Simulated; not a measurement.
# CO on a two-dimensional sheet of AlN of the honeycomb type: a probe moved over the surface at fixed height, part 3 of 4

A grid of calculations on CO on a two-dimensional sheet of AlN of the honeycomb type (8 atoms of substrate and one adsorbate in a 2 × 2 cell), to see where the energy is lowest and how it rises around there.

DFT PBE+D3(BJ), scalar-relativistic, plane waves, PAW. Earlier steps stand in the parts before.

## (10) Point (2/6, 1/6) of the map's two axes

File input.yaml:

```yaml
crystal:
  lattice:
    - [6.242170092, 0.0, 0.0]
    - [-3.121085046, 5.4058778744, 0.0]
    - [0.0, 0.0, 18.55]
  atoms:
    - { symbol: Al, position: [0.1666666667, 0.3333333333, 0.2156334232] }
    - { symbol: Al, position: [0.1666666667, 0.8333333333, 0.2156334232] }
    - { symbol: Al, position: [0.6666666667, 0.3333333333, 0.2156334232] }
    - { symbol: Al, position: [0.6666666667, 0.8333333333, 0.2156334232] }
    - { symbol: "N", position: [0.3333333333, 0.1666666667, 0.2156334232] }
    - { symbol: "N", position: [0.3333333333, 0.6666666667, 0.2156334232] }
    - { symbol: "N", position: [0.8333333333, 0.1666666667, 0.2156334232] }
    - { symbol: "N", position: [0.8333333333, 0.6666666667, 0.2156334232] }
    - { symbol: O, position: [0.3333333333, 0.4166666667, 0.371967655] }
    - { symbol: C, position: [0.3333333333, 0.4166666667, 0.4339622642] }
basis:
  ecutwfc: 420
kpoints:
  mp_grid: { grid: [6, 6, 1] }
hamiltonian:
  xc: pbe
  pseudopotentials: { kind: paw, paw: { folder: soft_1 } }
  dispersion: d3bj
scf:
  occupations: { method: gaussian, width: 0.05 }
output:
  forces: true
  eigenvalues: true
efield:
  axis: 3
  dipole_correction: true
  ramp_width: 0.04
```

Command:

```sh
$ dft run input.yaml --threads 1 --pin off --max-ram 3072MiB --backend cpu --events-out ev --progress --plain --runs-dir out
```

Log:

```text
Warning: RAYON_NUM_THREADS=1 ignored (pool sized by the plan → 1); use --threads N
Engine: dft, aarch64-unknown-linux-gnu
Pseudopotentials: kind: paw
Pseudopotential: Al, paw, valence charge 3, recommended cutoff 420 eV (normal), <dir>
Pseudopotential: N, paw, valence charge 5, recommended cutoff 420 eV (normal), <dir>
Pseudopotential: O, paw, valence charge 6, recommended cutoff 420 eV (normal), <dir>
Pseudopotential: C, paw, valence charge 4, recommended cutoff 420 eV (normal), <dir>
Functional definition: PBE
  parameter kappa = 0.804
  parameter beta = 0.06672455060314922
  exchange = pbe_x(kappa = kappa, mu = beta*pi^2/3)
  correlation = pbe_c(beta = beta)
Crystal: 10 atoms, lattice volume = 625.959 Å³
Basis set: ecut = 420 eV, 12301 PW (Γ), exchange–correlation on 90×90×250 points (8 copies of the dense FFT grid, shifted against one another)
Bands: 31, of which v1, the nominal top of the filled ones, is band 21 counted from 1 (20 counted from 0)
Symmetry: 2 space group operations
Space group: Cm (ITA 8), of the structure as read, at distance tolerance 8.6e-5 Å
k-points: 13 of 36 (time reversal used)
Non-local potential: Al, projectors of the file, l = 0: 2, l = 1: 2, l = 2: 1
Non-local potential: N, projectors of the file, l = 0: 2, l = 1: 2, l = 2: 1
Non-local potential: O, projectors of the file, l = 0: 2, l = 1: 2, l = 2: 1
Non-local potential: C, projectors of the file, l = 0: 2, l = 1: 2, l = 2: 1
PAW form: soft (Blöchl's): semilocal exchange-correlation on the pseudo side does not see the compensation charge
PAW one-centre angular grid: Al, 110 points (default); XC on 64 Gauss nodes
PAW one-centre angular grid: N, 110 points (default); XC on 64 Gauss nodes
PAW one-centre angular grid: O, 110 points (default); XC on 64 Gauss nodes
PAW one-centre angular grid: C, 110 points (default); XC on 64 Gauss nodes
Initial wavefunctions: pseudopotential atomic-orbital guess
Functional: x = pbe(κ = 0.804, μ = 0.2195149727645171), c = pbe(β = 0.06672455060314922)
SCF iter   1: F=—  HF=-4526.731208 eV  |F-HF|=—  |Δ(HF+E_count)|=         —  Δρ=8.05e-2  dr2=5.39e1  ethr=3.10e-3  p=0.000 e·Å  D=4.63e-7 V/Å  ΔV_dip=-0.00 eV  dr2_dipole=6.46e-3  V_vac-E_F(+/−)=8.21/8.21 eV  ⟨swp⟩=9.2  Hψ=2352  notcnv=0
efield: sawtooth ramp at fractional position 0.8048 (placed from the atoms, in the widest stretch of the axis that holds none; the zero of the levels goes with the place), width 0.0400; the density the first Hamiltonian is built on has a dipole p = 0.000 e·Å; the dipole correction subtracts the counter field D = 4.63e-7 V/Å, which shifts the + side's vacuum level by -0.00 eV against the − side's; the planar-averaged density in the ramp window peaks in size at 1.3e-6 e/Å³
preconditioner: auto → Resta (q_TF=auto, 1.739 Å⁻¹)  ε∞=1.5  [insulator: Δε(μ)=4.949 eV  Ē_g=12.978 eV  σ=0.050 eV  W_gap=1.00  n_scr=52 (ndim 8)  ℏωp=9.4 eV  f_vac=0.636  D(μ)=0.00/eV (n_scr^D=0)  ε∞_Penn≈1.5  vacuum switching on, ρ_ref=1.2e-2 e/Å³]
SCF iter   2: F=—  HF=-4512.589264 eV  |F-HF|=—  |Δ(HF+E_count)|=    1.41e1  Δρ=4.44e-2  dr2=7.97e0  ethr=3.10e-3  p=0.073 e·Å  D=2.12e-2 V/Å  ΔV_dip=-0.39 eV  dr2_dipole=1.51e-2  V_vac-E_F(+/−)=3.74/4.14 eV  ⟨swp⟩=5.2  Hψ=1340  notcnv=0  defer=31
SCF iter   3: F=—  HF=-4510.633279 eV  |F-HF|=—  |Δ(HF+E_count)|=    1.96e0  Δρ=1.39e-2  dr2=9.99e-1  ethr=3.10e-3  p=-0.026 e·Å  D=-7.51e-3 V/Å  ΔV_dip=0.14 eV  dr2_dipole=2.74e-3  V_vac-E_F(+/−)=4.86/4.72 eV  ⟨swp⟩=2.9  Hψ=910  notcnv=0  defer=37
SCF iter   4: F=—  HF=-4510.614807 eV  |F-HF|=—  |Δ(HF+E_count)|=   1.85e-2  Δρ=1.42e-2  dr2=1.25e0  ethr=2.38e-3  p=0.076 e·Å  D=2.19e-2 V/Å  ΔV_dip=-0.41 eV  dr2_dipole=2.12e-2  V_vac-E_F(+/−)=3.78/4.19 eV  ⟨swp⟩=3.5  Hψ=943  notcnv=0  defer=31
SCF iter   5: F=—  HF=-4510.380421 eV  |F-HF|=—  |Δ(HF+E_count)|=   2.34e-1  Δρ=1.28e-3  dr2=1.02e-2  ethr=2.38e-3  p=-0.008 e·Å  D=-2.29e-3 V/Å  ΔV_dip=0.04 eV  dr2_dipole=6.75e-6  V_vac-E_F(+/−)=3.91/3.87 eV  ⟨swp⟩=2.5  Hψ=847  notcnv=0  defer=31
SCF iter   6: F=—  HF=-4510.377968 eV  |F-HF|=—  |Δ(HF+E_count)|=   2.45e-3  Δρ=3.88e-4  dr2=6.95e-4  ethr=2.44e-5  p=-0.010 e·Å  D=-2.97e-3 V/Å  ΔV_dip=0.06 eV  dr2_dipole=1.26e-6  V_vac-E_F(+/−)=3.98/3.92 eV  ⟨swp⟩=3.4  Hψ=713  notcnv=0  defer=31
SCF iter   7: F=—  HF=-4510.378591 eV  |F-HF|=—  |Δ(HF+E_count)|=   6.23e-4  Δρ=9.21e-5  dr2=5.66e-5  ethr=1.66e-6  p=-0.007 e·Å  D=-2.15e-3 V/Å  ΔV_dip=0.04 eV  dr2_dipole=7.87e-6  V_vac-E_F(+/−)=3.96/3.92 eV  ⟨swp⟩=2.0  Hψ=629  notcnv=0  defer=31
SCF iter   8: F=—  HF=-4510.378375 eV  |F-HF|=—  |Δ(HF+E_count)|=   2.15e-4  Δρ=3.55e-5  dr2=9.53e-6  ethr=1.35e-7  p=-0.010 e·Å  D=-2.84e-3 V/Å  ΔV_dip=0.05 eV  dr2_dipole=7.32e-10  V_vac-E_F(+/−)=3.96/3.91 eV  ⟨swp⟩=2.0  Hψ=567  notcnv=0  defer=31
SCF iter   9: F=—  HF=-4510.378374 eV  |F-HF|=—  |Δ(HF+E_count)|=   1.01e-6  Δρ=1.28e-5  dr2=1.05e-6  ethr=2.27e-8  p=-0.010 e·Å  D=-2.85e-3 V/Å  ΔV_dip=0.05 eV  dr2_dipole=2.12e-9  V_vac-E_F(+/−)=3.97/3.91 eV  ⟨swp⟩=2.0  Hψ=560  notcnv=0  defer=31
SCF iter  10: F=—  HF=-4510.378374 eV  |F-HF|=—  |Δ(HF+E_count)|=   1.90e-8  Δρ=4.81e-6  dr2=1.11e-7  ethr=2.49e-9  p=-0.010 e·Å  D=-2.86e-3 V/Å  ΔV_dip=0.05 eV  dr2_dipole=4.38e-9  V_vac-E_F(+/−)=3.97/3.91 eV  ⟨swp⟩=2.0  Hψ=619  notcnv=0  defer=31
SCF iter  11: F=-4510.378375 eV  HF=-4510.378375 eV  |F-HF|=8.29e-9  |Δ(HF+E_count)|=   6.76e-8  Δρ=1.24e-6  dr2=5.73e-9  ethr=2.38e-10  p=-0.010 e·Å  D=-2.88e-3 V/Å  ΔV_dip=0.05 eV  dr2_dipole=3.20e-11  V_vac-E_F(+/−)=3.97/3.91 eV  ⟨swp⟩=18.9  Hψ=2641  notcnv=0
SCF 1 converged in 11 iterations: F = -4510.378375 eV  dr2 = 5.73e-9
SCF converged after 11 iterations
Free energy (F): -4510.378375 eV
Harris-Foulkes:  -4510.378375 eV  (|F-HF|=8.29e-9)
Internal energy: -4510.378375 eV  (E = F + TS)
E sigma→0 (E₀):  -4510.378375 eV
Fermi energy:    -1.904942 eV
Dipole field:    D = -0.002889 V/Å  (p = -0.009993 e·Å, saw-weighted, corrected)
Work function:   Φ+ = 3.9666 eV   Φ− = 3.9131 eV
Levels:          The Fermi level and band energies are counted from a zero that moves with the ramp; work functions are not
--- Per-component energies (eV) ---
  E_band       = -390.518412
  E_kinetic    = 856.199809
  E_local      = -10188.647249  (includes V_loc(G=0)·N_el)
  E_nonlocal   = 259.625281
  E_hartree    = 4695.117969
  E_xc         = -503.216706
  E_vxc        = -560.864301  (∫ρ·V_xc dr)
  E_paw        = -2653.739800  (= ΣΔE_a)
  E_vpaw       = -146.924326  (= ΣTr[D̂ρ^β])
  E_aug_tail   = 0.004250  (compensation charges beyond the density's cutoff)
  E_efield     = 0.000014  (sawtooth field / dipole correction)
  E_vefield    = -0.148592  (∫n·V_field dr)
  E_ewald      = 3025.140646
  E_disp       = -0.862588  (pairwise vdW)
  E_smearing   = -0.000000  (= −TS)
  E_closure    = 0.000000  (closes the sum)
  Σ components = -4510.378375   (vs F -4510.378375, Δ=0.00e0)
--- Forces (eV/Å), atoms counted from 1 ---
  atom   1  Al     0.03644240     0.02104003     0.01186795
  atom   2  Al     0.04539145     0.02620676    -0.05592469
  atom   3  Al    -0.03238476    -0.02520293    -0.03364755
  atom   4  Al    -0.03801875    -0.01544456    -0.03364755
  atom   5  N      0.01829298    -0.03666790    -0.04556473
  atom   6  N     -0.02260884     0.03417613    -0.04556473
  atom   7  N      0.00849782     0.00490622     0.03855451
  atom   8  N     -0.00567693    -0.00327758     0.04100977
  atom   9  O     -0.01311469    -0.00757177     1.62248599
  atom  10  C      0.00318093     0.00183651    -1.49956141
  max |Σ_I F_I| component: 7.57e-6 eV/Å
--- Band table (eV; the first three rows and the last of 13) ---
  k-point 0: bands = ["-27.2300", "-17.0078", "-15.6356", "-15.6182", "-15.5992", "-12.4285", "-9.8760", "-9.8537", "-8.1623", "-8.1505", "-8.1380", "-7.2689", "-5.5384", "-4.7681", "-4.7625", "-4.7558", "-4.0288", "-4.0278", "-3.6382", "-3.6062", "-3.6030", "-0.3761", "-0.3369", "-0.3254", "1.3782", "1.8210", "1.9494", "2.0139", "2.1512", "2.6997", "2.8284"]
  k-point 1: bands = ["-27.2300", "-16.9331", "-15.7400", "-15.6246", "-15.6208", "-12.4274", "-9.8764", "-9.8550", "-8.0194", "-8.0176", "-7.9066", "-7.2633", "-5.4468", "-5.0127", "-5.0114", "-4.7183", "-4.4091", "-4.0843", "-3.8140", "-3.6342", "-3.6184", "-0.3902", "-0.3498", "-0.0834", "1.5211", "1.9703", "2.0924", "2.1363", "2.3082", "2.6579", "2.8736"]
  k-point 2: bands = ["-27.2300", "-16.7192", "-16.0385", "-15.6371", "-15.6350", "-12.4255", "-9.8775", "-9.8576", "-7.6859", "-7.6825", "-7.3076", "-7.1909", "-5.5624", "-5.5603", "-5.2891", "-5.1772", "-4.5958", "-4.2610", "-4.2308", "-3.6646", "-3.6453", "-0.4429", "-0.3689", "0.4984", "1.8485", "2.0418", "2.3655", "2.3881", "2.4240", "2.6323", "3.2721"]
  k-point 12: bands = ["-27.2300", "-16.4152", "-16.3836", "-15.6602", "-15.6241", "-12.4261", "-9.8807", "-9.8553", "-7.4589", "-7.4533", "-7.2244", "-6.3207", "-6.3020", "-5.9133", "-5.8888", "-4.8049", "-4.7080", "-4.4373", "-4.4009", "-3.6900", "-3.6621", "-0.4851", "-0.3477", "1.1319", "1.3374", "2.2423", "2.2968", "2.5303", "2.8317", "3.0390", "3.1303"]
```

It took 54 s on 1 thread of Arm Neoverse N1, shared host; peak memory 0.68 GiB.

From the log: gap on the mesh 2.84 eV; ionisation potential 5.39 eV (top face), 5.33 eV (bottom face); electron affinity 2.55 eV (top face), 2.49 eV (bottom face); dipole along +c -0.010 e·Å per cell.

(Part 3 of 4 ends here.)
